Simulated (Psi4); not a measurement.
# [H4Sb2]+ (Sb2H4): levels of theory compared

Wanted: a comparison of 3 runs (U-wB97X/def2-SVP, UCAM-B3LYP/def2-SVP, UPBE0/def2-SVP) of [H4Sb2]+ (Sb2H4). 

Program for the calculation: Psi4 1.11.

### Step 1. The system as given

The species is [H4Sb2]+ (6 atoms), typed as a doublet with charge +1. The shape comes from GFN2-xTB, which is rough for such elements, and wasn't checked as a minimum. That shape belongs to the parent species and isn't relaxed for this state.

Bond lengths: Sb1–Sb2 2.758 Å, Sb1–H3 1.697 Å, Sb1–H4 1.695 Å, Sb2–H5 1.697 Å, Sb2–H6 1.696 Å. Angles: Sb1–Sb2–H5 89.3°, Sb1–Sb2–H6 89.4°, Sb2–Sb1–H3 89.3°, Sb2–Sb1–H4 89.2°, H5–Sb2–H6 87.3°, H3–Sb1–H4 87.3°.

### Step 2. A single-point energy at U-wB97X/def2-SVP (core potential) (run 1)

input.inp reads:

```
memory 1600 mb

molecule geom {
  1 2
  Sb
  Sb 1 2.758409
  H 1 1.69684 2 89.30341
  H 1 1.69505 3 87.30627 2 89.26761
  H 2 1.696745 1 89.32316 4 179.17946
  H 2 1.695696 5 87.30135 1 89.44902
  symmetry c1
}

set {
  reference uks
  puream true
  e_convergence 1e-09
  d_convergence 1e-08
  scf_type pk
  dft_radial_points 99
  dft_spherical_points 590
  maxiter 200
}

e, wfn = energy("wb97x/def2-SVP", return_wfn=True)
oeprop(wfn, "MAYER_INDICES", "MULLIKEN_CHARGES", "QUADRUPOLE", title="WB97X")
```

The run is started by

```sh
$ psi4 input.inp input.out -n 1
```

input.out:

```text
Psi4 1.11 release

   => Loading Basis Set <=

    Name: DEF2-SVP
    Role: ORBITAL
    Keyword: BASIS

    !!!  WARNING: ECP capability is in beta. Please check occupations closely.  !!!

         ---------------------------------------------------------
                                   SCF
                              UKS Reference
                        1 Threads,   1525 MiB Core
         ---------------------------------------------------------

  ==> Geometry <==

    Molecular point group: c1
    Full point group: C1

[... 148 lines left out ...]
                        Total Energy        Delta E     RMS |[F,P]|
[... 9 lines left out ...]
   @UKS iter   8:  -482.64533529833113   -7.51358e-06   4.57508e-06 DIIS
[... 16 lines left out ...]
   @S^2 Expected:                7.500000000E-01
[... 54 lines left out ...]
    DFT Exchange-Correlation Energy =     -27.5660454563847424
[... 48 lines left out ...]
 Dipole Z            :         -0.0080557            0.0089622            0.0009065
[... 77 lines left out ...]
                 6

    1     0.00742094839371
    2     0.48168220557013
    3     0.00142401103562
    4     0.00046600714256
    5    -0.00012613379805
    6     0.00000000000000

  Atomic Valences:

 #  #
 Irrep: 1
      1:    2.894189353770124
      2:    2.894119901932416
      3:    0.981549719612272
      4:    0.981484847837799
      5:    0.981524357875502
      6:    0.981558404198530

    Psi4 run time: 0:00:12.23
```

It took 13 s on 1 thread of Intel Xeon 6975P-C (Granite Rapids), shared host; peak memory 0.88 GiB.

### Step 3. Energy and gradient at UCAM-B3LYP/def2-SVP (core potential) (run 2)

job.in reads:

```
memory 1600 MB

molecule system {
  1 2
  Sb     0.342520    -0.714290     1.130240
  Sb    -0.331940     0.717660    -1.128840
  H      1.807650    -1.148340     0.392500
  H     -0.331070    -2.100670     0.424960
  H      0.320110     2.112090    -0.415160
  H     -1.807270     1.133560    -0.403710
  symmetry c1
  no_reorient
  no_com
}

set globals {
  reference            uks
  puream               true
  e_convergence        1e-09
  d_convergence        1e-08
  scf_type             pk
  dft_radial_points    99
  dft_spherical_points 590
  maxiter              200
}

energy_value, wavefunction = gradient('cam-b3lyp/def2-SVP', return_wfn=True)
oeprop(wavefunction, 'QUADRUPOLE', 'WIBERG_LOWDIN_INDICES', 'LOWDIN_CHARGES')
```

The run is started by

```sh
$ psi4 job.in job.out -n 1
```

job.out:

```text
Psi4 1.11 release

gradient() will perform analytic gradient computation.

   => Loading Basis Set <=

    Name: DEF2-SVP
    Role: ORBITAL
    Keyword: BASIS

    !!!  WARNING: ECP capability is in beta. Please check occupations closely.  !!!

         ---------------------------------------------------------
                                   SCF
                              UKS Reference
                        1 Threads,   1525 MiB Core
         ---------------------------------------------------------

  ==> Geometry <==

[... 159 lines left out ...]
   @UKS iter SAD:  -479.18132467561264   -4.79181e+02   0.00000e+00
[... 8 lines left out ...]
   @UKS iter   9:  -482.53198327326231   -7.90529e-08   1.05069e-06 DIIS
[... 16 lines left out ...]
   @S^2 Observed:                7.679128709E-01
[... 54 lines left out ...]
    Empirical Dispersion Energy =           0.0000000000000000
[... 159 lines left out ...]
 Dipole Z            :         -0.0577952            0.0581847            0.0003895
[... 77 lines left out ...]
                 6

    1     0.01257087716951
    2     0.50493667812428
    3     0.00257714529223
    4     0.00065574541120
    5     0.00503327301081
    6     0.00000000000000

  Atomic Valences:

 #  #
 Irrep: 1
      1:    3.236893355707171
      2:    3.236954755296443
      3:    1.055844861449445
      4:    1.056202465747077
      5:    1.055869809728545
      6:    1.056030873789311

    Psi4 run time: 0:00:19.64
```

Wall time 21 s (1 thread of Intel Xeon 6975P-C (Granite Rapids), shared host); peak memory 0.88 GiB.

### Step 4. The energy at UPBE0/def2-SVP (core potential) (run 3)

input.in reads:

```
memory 1600 mb

molecule geom {
  1 2
  Sb     0.64726899    -1.34981247     2.13584406
  Sb    -0.62727569     1.35618085    -2.13319844
  H      3.41596343    -2.17004810     0.74171750
  H     -0.62563163    -3.96969098     0.80305801
  H      0.60492023     3.99127165    -0.78453870
  H     -3.41524533     2.14211795    -0.76290133
  units au
  symmetry c1
  no_reorient
  no_com
}

set {
  basis                def2-SVP
  reference            uks
  puream               true
  e_convergence        1e-09
  d_convergence        1e-08
  scf_type             pk
  dft_radial_points    99
  dft_spherical_points 590
  maxiter              200
}

energy_value, wavefunction = energy('pbe0', return_wfn=True)
oeprop(wavefunction, 'DIPOLE', 'QUADRUPOLE', 'MAYER_INDICES')
print_variables()
```

The run is started by

```sh
$ psi4 -n 1 input.in input.out
```

input.out:

```text
Psi4 1.11 release

   => Loading Basis Set <=

    Name: DEF2-SVP
    Role: ORBITAL
    Keyword: BASIS

    !!!  WARNING: ECP capability is in beta. Please check occupations closely.  !!!

         ---------------------------------------------------------
                                   SCF
                              UKS Reference
                        1 Threads,   1525 MiB Core
         ---------------------------------------------------------

  ==> Geometry <==

    Molecular point group: c1
    Full point group: C1

[... 149 lines left out ...]
   @UKS iter   1:  -482.50211720211377   -2.91014e+00   4.98864e-03 DIIS/ADIIS
[... 8 lines left out ...]
   @UKS iter  10:  -482.57411146270834   -6.28347e-09   1.12889e-07 DIIS
[... 16 lines left out ...]
   @S   Observed:                5.000000000E-01
[... 54 lines left out ...]
    Total Energy =                       -482.5741114629124695
[... 150 lines left out ...]
  "SCF TOTAL ENERGY"            =>    -482.574111462912
[... 5 lines left out ...]
  Array Variable Map:
  ----------------------------------------------------------------------------
  "CURRENT DIPOLE"              =>       0.008787069832 ... 0.000403022775 1 by 3
  "DIPOLE"                      =>       0.008787069832 ... 0.000403022775 1 by 3
  "QUADRUPOLE"                  =>     -35.059595353536 ... -28.768586496612 1 by 6
  "SCF DIPOLE"                  =>       0.008787069832 ... 0.000403022775 1 by 3
  "SCF TOTAL ENERGIES"          =>    -479.591981678204 ... -482.574111462912 1 by 14

    Psi4 run time: 0:00:10.58
```

Run time: 12 s. Hardware: 1 thread of Intel Xeon 6975P-C (Granite Rapids), shared host; peak memory 0.85 GiB.

### Step 5. The series

| run | level | task | energy (Eh) | HOMO energy (eV) | LUMO energy (eV) | ⟨S²⟩ | wall time |
| --- | --- | --- | --- | --- | --- | --- | --- |
| 1 | U-wB97X/def2-SVP (core potential) | energy | -482.645336 | -15.04 | -8.84 | 0.769 | 13 s |
| 2 | UCAM-B3LYP/def2-SVP (core potential) | gradient | -482.531983 | -14.20 | -9.61 | 0.768 | 21 s |
| 3 | UPBE0/def2-SVP (core potential) | energy | -482.574111 | -13.07 | -10.53 | 0.762 | 12 s |

### Step 6. Summary of results

| quantity | value |
| --- | --- |
| run 3: total energy | -482.57411 Eh |
| run 3: HOMO energy (highest over α and β) | -13.07 eV |
| run 3: LUMO energy (lowest over α and β) | -10.53 eV |
| run 3: ⟨S²⟩ | 0.762 |

What this shows: Totals of different functionals can't be ranked against each other. All runs together took 46 s, the longest 21 s.
